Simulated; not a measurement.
# YbS: the cost of one run

Computed with an electronic-structure code (DFT PBE, scalar-relativistic, plane waves, PAW, unless a step's input says otherwise).

1 further run of the same task is left out (it didn't finish). Runs told in other sessions of the task aren't counted.

**1. The starting structure**

Symmetry: P6_3/mmc, No. 194, hexagonal system. The conventional cell has a = 3.864 Å, b = 3.864 Å, c = 6.858 Å, α = 90.00°, β = 90.00°, γ = 120.00°. Yb (site symmetry -6m2) is surrounded by 6 S at 2.81 Å. S (site symmetry -3m) has 6 Yb at 2.81 Å in its first shell of neighbours.

As a file:

```cif
data_structure
_symmetry_space_group_name_H-M 'P6_3/mmc'
_symmetry_Int_Tables_number 194
_cell_length_a 3.8639
_cell_length_b 3.8639
_cell_length_c 6.8583
_cell_angle_alpha 90.000
_cell_angle_beta 90.000
_cell_angle_gamma 120.000
_cell_volume 88.67
loop_
_atom_site_label
_atom_site_type_symbol
_atom_site_symmetry_multiplicity
_atom_site_Wyckoff_symbol
_atom_site_fract_x
_atom_site_fract_y
_atom_site_fract_z
_atom_site_occupancy
Yb1 Yb 2 c 0.33333 0.66667 0.25000 1
S1 S 2 a 0.00000 0.00000 0.00000 1
```

This cell comes from an earlier session at PBE: 22.169 Å³/atom at 0.00 GPa, on a 10×10×6 mesh.

The changes: atom 4 (S) moved 0.05 Å along x; atom 4 (S) moved 0.08 Å along z; strain e1 = +0.01, atoms carried along; strain e6 = +0.03, atoms carried along; all atoms moved at random (σ = 0.06 Å), cell strained at random (1 %); all atoms moved at random (σ = 0.15 Å), cell strained at random (1 %).

**2. Atom 4 (S) moved 0.05 Å along x**

The input, input.yaml:

```yaml
crystal:
  lattice:
    - [3.8638769782, 0.0, 0.0]
    - [-1.9319384891, 3.3462156202, 0.0]
    - [0.0, 0.0, 6.8583495169]
  atoms:
    - { symbol: Yb, position: [0.3333333333, 0.6666666667, 0.25] }
    - { symbol: Yb, position: [0.6666666667, 0.3333333333, 0.75] }
    - { symbol: S, position: [0.0, 0.0, 0.0] }
    - { symbol: S, position: [0.0129403706, 0.0, 0.5] }
basis:
  ecutwfc: 420
  ecutrho_ratio: 4
kpoints:
  mp_grid: { grid: [10, 10, 6] }
hamiltonian:
  xc: pbe
scf:
  occupations: { method: gaussian, width: 0.05 }
output:
  forces: true
  stress: true
  eigenvalues: true
  write_density: true
  write_potential: true
  elf: true
  volumetric_format: npy
```

On the command line:

```sh
$ dft run input.yaml --threads 2 --pin off --max-ram 2662MiB --backend cpu --events-out ev --progress --plain --runs-dir out
```

Q: Estimate wall time and peak memory on 2 threads of Arm Neoverse V2, shared host.

About 38 s, with a peak of 0.62 GiB.
